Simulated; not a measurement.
**SiTeH3−: an energy map over angle H3–Si1–Te2 and dihedral H3–Si1–Te2–H5**

A grid of calculations on H₃SiTe, SMILES [SiH2-][TeH], charge −1, to see where the energy is lowest and how it rises around there.

Computed with an electronic-structure code. Level: RKS B3LYP-D4/def2-TZVPD.

**1. Where the work starts**

SMILES `[SiH2-][TeH]`, 5 atoms, charge -1, spin multiplicity 1.

Atoms are counted from 1 here; the program's logs count them from 0.

Bond lengths: Si1–Te2 2.675 Å, Si1–H3 1.558 Å, Si1–H4 1.558 Å, Te2–H5 1.692 Å. Angles: Te2–Si1–H3 92.5°, Te2–Si1–H4 92.5°, H3–Si1–H4 92.3°, Si1–Te2–H5 95.6°.

Coordinates:

```xyz
5
charge -1, multiplicity 1
Si   -0.6154   -0.7866   -0.4109
Te    0.8424    1.2944    0.4269
H    -1.1840   -1.0513    1.0148
H     0.5604   -1.7854   -0.1956
H     0.3966    2.3288   -0.8352
```

This geometry comes from a loose relaxation at PBE in a small basis, which is not shown.

**2. Relaxing the molecule**

input.yaml

```yaml
crystal:
  periodic: [false, false, false]
  atoms:
    - { symbol: Si, position_ang: [-0.615388, -0.786573, -0.410946] }
    - { symbol: Te, position_ang: [0.842354, 1.294394, 0.426903] }
    - { symbol: H, position_ang: [-1.183985, -1.05125, 1.014843] }
    - { symbol: H, position_ang: [0.560408, -1.785392, -0.195575] }
    - { symbol: H, position_ang: [0.3966, 2.328811, -0.835224] }
total_charge: -1
basis:
  gaussian: { orbitals: def2-TZVPD }
hamiltonian:
  xc: { name: B3LYP }
  dispersion: d4
output:
  forces: true
relax:
  f_tol: 0.003
  max_steps: 120
```

The run is started by

```bash
dft run input.yaml --threads 1 --pin off --max-ram 2560MiB --backend cpu --events-out ev --progress --plain --runs-dir out
```

Log (excerpt; [...] marks lines left out):

```text
Warning: RAYON_NUM_THREADS=1 ignored (pool sized by the plan → 1); use --threads N
[...]
Functional definition: B3LYP
[...]
919 factors; their error is unknown
[...]
mean field -15224.20741061 eV, -559.4793030015 hartree, gradient 1.4e-5 eV, S^2 0.000000; 0 other end points of the search recorded, 0 dependent functions left out
[...]
reference -15224.20767422 eV, -559.4793126889 hartree; 21, 21 occupied and 108, 108 virtual orbitals, 919 factors
relax step   1: F+E_penalty+E_count = -15224.44118885 eV  Δ(F+E_penalty+E_count) = +0.000e0 eV  max|allowed force component| = 3.558e-1 eV/Å  Δτ_max = 0.0000 Å  (28 SCF iters, accepted)
[...]
relax step   4: F+E_penalty+E_count = -15224.45240954 eV  Δ(F+E_penalty+E_count) = -2.204e-4 eV  max|allowed force component| = 1.743e-2 eV/Å  Δτ_max = 0.0026 Å  (33 SCF iters, accepted)
[...]
relax step   5: F+E_penalty+E_count = -15224.45243619 eV  Δ(F+E_penalty+E_count) = -2.665e-5 eV  max|allowed force component| = 1.170e-3 eV/Å  Δτ_max = 0.0015 Å  (33 SCF iters, accepted)
919 factors; their error is unknown
[...]
mean field -15224.21921460 eV, -559.4797367901 hartree, gradient 2.5e-5 eV, S^2 0.000000; 1 other end points of the search recorded, 0 dependent functions left out
[...]
reference -15224.21947725 eV, -559.4797464423 hartree; 21, 21 occupied and 108, 108 virtual orbitals, 919 factors
Total energy: -15224.45269884 eV, -559.4883171778 hartree
Atom 0 at    -0.611216    -0.796327    -0.398749 Å, force     0.000805     0.001170     0.000632 eV/Å
Atom 1 at     0.840855     1.301343     0.420812 Å, force    -0.001043    -0.001127    -0.000515 eV/Å
Atom 2 at    -1.179553    -1.048084     1.003317 Å, force     0.000413    -0.000490    -0.000209 eV/Å
Atom 3 at     0.551532    -1.776061    -0.198020 Å, force    -0.000467    -0.000092     0.000273 eV/Å
Atom 4 at     0.398371     2.319119    -0.827359 Å, force     0.000293     0.000539    -0.000181 eV/Å
Dipole moment:     0.480622     0.694835     0.270942 e Å
```

It took 30 s on 1 thread of Intel Xeon at 2.70GHz, shared host; peak memory 0.24 GiB.

Relaxation path:

| step | energy from step 1 (eV) | largest force component (eV/Å) |
| --- | --- | --- |
| 1 | 0.0000 | 0.3558 |
| 2 | -0.0065 | 0.2000 |
| 3 | -0.0110 | 0.0463 |
| 4 | -0.0112 | 0.0174 |
| 5 | -0.0112 | 0.0012 |

Bond lengths before and after, largest changes first:

| bond | before (Å) | after (Å) | change (Å) |
| --- | --- | --- | --- |
| Si1–H4 | 1.558 | 1.534 | -0.024 |
| Si1–H3 | 1.558 | 1.534 | -0.024 |
| Te2–H5 | 1.692 | 1.670 | -0.021 |
| Si1–Te2 | 2.675 | 2.680 | +0.004 |

**3. Plan of the scan**

First coordinate, angle H3–Si1–Te2: 13 values from 67.8 to 117.8 °. Second coordinate, dihedral H3–Si1–Te2–H5: 12 values from −180 to 150 °, periodic.

Nothing else is relaxed (all other coordinates rigid). Energies count from the relaxed molecule at the same level. Points are written as (first, second).

Of the runs on the grid, 3 are shown in the steps below; the others differ only in the two coordinates.

**4. Grid point (92.8°, 120°)**

input.yaml

```yaml
crystal:
  periodic: [false, false, false]
  atoms:
    - { symbol: Si, position_ang: [-0.611216, -0.796327, -0.398749] }
    - { symbol: Te, position_ang: [0.840855, 1.301343, 0.420812] }
    - { symbol: H, position_ang: [-1.178862, -1.047061, 1.003781] }
    - { symbol: H, position_ang: [0.551532, -1.776061, -0.19802] }
    - { symbol: H, position_ang: [2.324543, 0.665922, -0.008722] }
total_charge: -1
basis:
  gaussian: { orbitals: def2-TZVPD }
hamiltonian:
  xc: { name: B3LYP }
  dispersion: d4
output:
  forces: true
```

The run is started by

```bash
dft run input.yaml --threads 1 --pin off --max-ram 2560MiB --backend cpu --events-out ev --progress --plain --runs-dir out
```

Log (excerpt; [...] marks lines left out):

```text
Warning: RAYON_NUM_THREADS=1 ignored (pool sized by the plan → 1); use --threads N
[...]
[... 1 set-up line as earlier in the session ...]
[...]
919 factors; their error is unknown
[...]
mean field -15224.06104963 eV, -559.4739243348 hartree, gradient 6.5e-5 eV, S^2 0.000000; 0 other end points of the search recorded, 0 dependent functions left out
[...]
reference -15224.06130749 eV, -559.4739338109 hartree; 21, 21 occupied and 108, 108 virtual orbitals, 919 factors
Total energy: -15224.29591694 eV, -559.4825555493 hartree
Atom 0 at    -0.611216    -0.796327    -0.398749 Å, force    -0.198046    -0.216915    -0.150230 eV/Å
Atom 1 at     0.840855     1.301343     0.420812 Å, force     0.240062     0.188697     0.053148 eV/Å
Atom 2 at    -1.178862    -1.047061     1.003781 Å, force    -0.000307    -0.032908     0.040678 eV/Å
Atom 3 at     0.551532    -1.776061    -0.198020 Å, force    -0.001841     0.014089     0.022153 eV/Å
Atom 4 at     2.324543     0.665922    -0.008722 Å, force    -0.039867     0.047037     0.034252 eV/Å
Dipole moment:     0.488919     0.712337     0.287224 e Å
```

Wall time 4.5 s (1 thread of Intel Xeon at 2.70GHz, shared host); peak memory 0.23 GiB.

That is 0.157 eV from the zero.

**5. The run at (101.2°, 150°)**

input.yaml

```yaml
crystal:
  periodic: [false, false, false]
  atoms:
    - { symbol: Si, position_ang: [-0.611216, -0.796327, -0.398749] }
    - { symbol: Te, position_ang: [0.840855, 1.301343, 0.420812] }
    - { symbol: H, position_ang: [-1.29027, -1.218176, 0.910109] }
    - { symbol: H, position_ang: [0.551532, -1.776061, -0.19802] }
    - { symbol: H, position_ang: [2.067534, 1.1127, -0.696892] }
total_charge: -1
basis:
  gaussian: { orbitals: def2-TZVPD }
hamiltonian:
  xc: { name: B3LYP }
  dispersion: d4
output:
  forces: true
```

The run is started by

```bash
dft run input.yaml --threads 1 --pin off --max-ram 2560MiB --backend cpu --events-out ev --progress --plain --runs-dir out
```

Log (excerpt; [...] marks lines left out):

```text
Warning: RAYON_NUM_THREADS=1 ignored (pool sized by the plan → 1); use --threads N
[...]
[... 1 set-up line as earlier in the session ...]
[...]
919 factors; their error is unknown
[...]
mean field -15224.03157104 eV, -559.4728410163 hartree, gradient 6.7e-5 eV, S^2 0.000000; 0 other end points of the search recorded, 0 dependent functions left out
[...]
reference -15224.03183243 eV, -559.4728506224 hartree; 21, 21 occupied and 108, 108 virtual orbitals, 919 factors
Total energy: -15224.26378024 eV, -559.4813745473 hartree
Atom 0 at    -0.611216    -0.796327    -0.398749 Å, force    -0.109087    -0.436297    -0.613071 eV/Å
Atom 1 at     0.840855     1.301343     0.420812 Å, force     0.105453     0.249541     0.371104 eV/Å
Atom 2 at    -1.290270    -1.218176     0.910109 Å, force     0.152575     0.295575     0.249482 eV/Å
Atom 3 at     0.551532    -1.776061    -0.198020 Å, force    -0.021272    -0.042096     0.019400 eV/Å
Atom 4 at     2.067534     1.112700    -0.696892 Å, force    -0.127669    -0.066722    -0.026915 eV/Å
Dipole moment:     0.496306     0.739813     0.300117 e Å
```

Wall time 4.8 s (1 thread of Intel Xeon at 2.70GHz, shared host); peak memory 0.23 GiB.

Energy on the map's scale: 0.189 eV.

**6. Point (92.8°, −120°)**

input.yaml

```yaml
crystal:
  periodic: [false, false, false]
  atoms:
    - { symbol: Si, position_ang: [-0.611216, -0.796327, -0.398749] }
    - { symbol: Te, position_ang: [0.840855, 1.301343, 0.420812] }
    - { symbol: H, position_ang: [-1.178862, -1.047061, 1.003781] }
    - { symbol: H, position_ang: [0.551532, -1.776061, -0.19802] }
    - { symbol: H, position_ang: [0.118531, 2.419352, -0.588096] }
total_charge: -1
basis:
  gaussian: { orbitals: def2-TZVPD }
hamiltonian:
  xc: { name: B3LYP }
  dispersion: d4
output:
  forces: true
```

The run is started by

```bash
dft run input.yaml --threads 1 --pin off --max-ram 2560MiB --backend cpu --events-out ev --progress --plain --runs-dir out
```

Log (excerpt; [...] marks lines left out):

```text
Warning: RAYON_NUM_THREADS=1 ignored (pool sized by the plan → 1); use --threads N
[...]
[... 1 set-up line as earlier in the session ...]
[...]
919 factors; their error is unknown
[...]
mean field -15224.21344348 eV, -559.4795247053 hartree, gradient 4.0e-5 eV, S^2 0.000000; 0 other end points of the search recorded, 0 dependent functions left out
[...]
reference -15224.21370539 eV, -559.4795343302 hartree; 21, 21 occupied and 108, 108 virtual orbitals, 919 factors
Total energy: -15224.44696025 eV, -559.4881062882 hartree
Atom 0 at    -0.611216    -0.796327    -0.398749 Å, force    -0.067743     0.019327     0.027646 eV/Å
Atom 1 at     0.840855     1.301343     0.420812 Å, force     0.023937    -0.001159     0.003663 eV/Å
Atom 2 at    -1.178862    -1.047061     1.003781 Å, force    -0.014840    -0.052126    -0.014602 eV/Å
Atom 3 at     0.551532    -1.776061    -0.198020 Å, force     0.040795     0.043136     0.005073 eV/Å
Atom 4 at     0.118531     2.419352    -0.588096 Å, force     0.017851    -0.009179    -0.021780 eV/Å
Dipole moment:     0.481839     0.694907     0.271086 e Å
```

It took 4.9 s on 1 thread of Intel Xeon at 2.70GHz, shared host; peak memory 0.23 GiB.

Energy on the map's scale: 0.006 eV.

**7. Energy over the grid**

156 points were computed. Energies in eV, from the relaxed molecule at the same level:

```csv
"dihedral H3–Si1–Te2–H5 (°) ↓, angle H3–Si1–Te2 (°) →",67.8,72.0,76.2,80.3,84.5,88.7,92.8,97.0,101.2,105.3,109.5,113.7,117.8
150,0.417,0.308,0.227,0.172,0.138,0.124,0.128,0.151,0.189,0.241,0.309,0.391,0.483
120,0.557,0.426,0.324,0.250,0.198,0.167,0.157,0.165,0.190,0.230,0.286,0.357,0.440
90,0.575,0.435,0.323,0.238,0.175,0.135,0.115,0.113,0.129,0.161,0.209,0.272,0.347
60,0.484,0.352,0.247,0.168,0.110,0.072,0.054,0.054,0.071,0.102,0.150,0.212,0.286
30,0.440,0.318,0.223,0.152,0.101,0.071,0.059,0.064,0.086,0.122,0.174,0.239,0.316
0,0.474,0.357,0.266,0.201,0.155,0.129,0.122,0.132,0.158,0.199,0.254,0.324,0.404
−30,0.511,0.394,0.303,0.236,0.190,0.164,0.157,0.167,0.193,0.234,0.290,0.360,0.441
−60,0.534,0.405,0.303,0.226,0.171,0.137,0.122,0.125,0.145,0.180,0.232,0.297,0.375
−90,0.520,0.378,0.265,0.180,0.116,0.075,0.054,0.052,0.067,0.099,0.146,0.209,0.284
−120,0.431,0.297,0.191,0.113,0.056,0.021,0.006,0.009,0.029,0.065,0.116,0.182,0.260
−150,0.326,0.213,0.128,0.068,0.028,0.009,0.009,0.025,0.058,0.104,0.166,0.241,0.327
−180,0.309,0.209,0.136,0.088,0.060,0.052,0.061,0.088,0.130,0.185,0.255,0.338,0.432
```

The largest force on an atom (eV/Å) at each point:

| dihedral H3–Si1–Te2–H5 (°) ↓, angle H3–Si1–Te2 (°) → | 67.8 | 72.0 | 76.2 | 80.3 | 84.5 | 88.7 | 92.8 | 97.0 | 101.2 | 105.3 | 109.5 | 113.7 | 117.8 |
| --- | --- | --- | --- | --- | --- | --- | --- | --- | --- | --- | --- | --- | --- |
| 150 | 1.10 | 0.84 | 0.61 | 0.41 | 0.28 | 0.27 | 0.38 | 0.56 | 0.76 | 0.96 | 1.17 | 1.38 | 1.59 |
| 120 | 1.30 | 1.03 | 0.79 | 0.57 | 0.45 | 0.36 | 0.33 | 0.48 | 0.64 | 0.82 | 1.01 | 1.20 | 1.39 |
| 90 | 1.39 | 1.13 | 0.89 | 0.67 | 0.46 | 0.33 | 0.23 | 0.29 | 0.43 | 0.59 | 0.77 | 0.96 | 1.15 |
| 60 | 1.30 | 1.06 | 0.83 | 0.62 | 0.43 | 0.25 | 0.16 | 0.18 | 0.31 | 0.49 | 0.69 | 0.89 | 1.09 |
| 30 | 1.21 | 0.97 | 0.75 | 0.55 | 0.37 | 0.20 | 0.16 | 0.23 | 0.41 | 0.60 | 0.80 | 1.01 | 1.23 |
| 0 | 1.18 | 0.93 | 0.71 | 0.51 | 0.32 | 0.25 | 0.24 | 0.39 | 0.57 | 0.76 | 0.97 | 1.18 | 1.39 |
| −30 | 1.17 | 0.93 | 0.72 | 0.57 | 0.45 | 0.36 | 0.34 | 0.49 | 0.65 | 0.83 | 1.02 | 1.22 | 1.42 |
| −60 | 1.28 | 1.03 | 0.80 | 0.63 | 0.48 | 0.36 | 0.37 | 0.47 | 0.61 | 0.76 | 0.94 | 1.12 | 1.31 |
| −90 | 1.40 | 1.14 | 0.90 | 0.68 | 0.47 | 0.28 | 0.26 | 0.32 | 0.45 | 0.61 | 0.78 | 0.97 | 1.16 |
| −120 | 1.34 | 1.08 | 0.83 | 0.62 | 0.41 | 0.22 | 0.08 | 0.16 | 0.34 | 0.52 | 0.72 | 0.93 | 1.13 |
| −150 | 1.14 | 0.88 | 0.65 | 0.45 | 0.27 | 0.12 | 0.09 | 0.27 | 0.46 | 0.66 | 0.87 | 1.08 | 1.30 |
| −180 | 1.02 | 0.77 | 0.55 | 0.35 | 0.17 | 0.12 | 0.28 | 0.47 | 0.67 | 0.88 | 1.09 | 1.31 | 1.53 |

Energy (eV) at eleven even steps along the easiest path on the interpolated surface, from its minimum near (92.8°, −120°): 0.000, 0.008, 0.039, 0.071, 0.117, 0.144, 0.157, 0.143, 0.103, 0.070, 0.046.

**8. What came out**

```
                       quantity                                                                       value
                   lowest point                                                    (92.8°, −120°), 0.006 eV
         highest computed point                                     (67.8°, 90°), 0.569 eV above the lowest
largest force on an atom (eV/Å)  0.08 at (92.8°, −120°) to 1.59 at (117.8°, 150°); 0.08 at the lowest point
        time for the whole task                                             13 min on 1 thread, shared host
```

**Reading.** The lowest computed point is at (92.8°, −120°), 0.006 eV from the relaxed molecule at the same level. There is a further well near (97.0°, 60°) (0.048 eV above the lowest at that grid point). The highest computed point, (67.8°, 90°), lies 0.569 eV above the lowest. On the interpolated surface the easiest way out of the lowest well to the well at (97.0°, 60°) passes a barrier of about 0.16 eV. Round the minimum the valley is somewhat tilted: raising angle H3–Si1–Te2 shifts the best value of dihedral H3–Si1–Te2–H5 upwards (coupling k₁₂/√(k₁₁k₂₂) about −0.4).
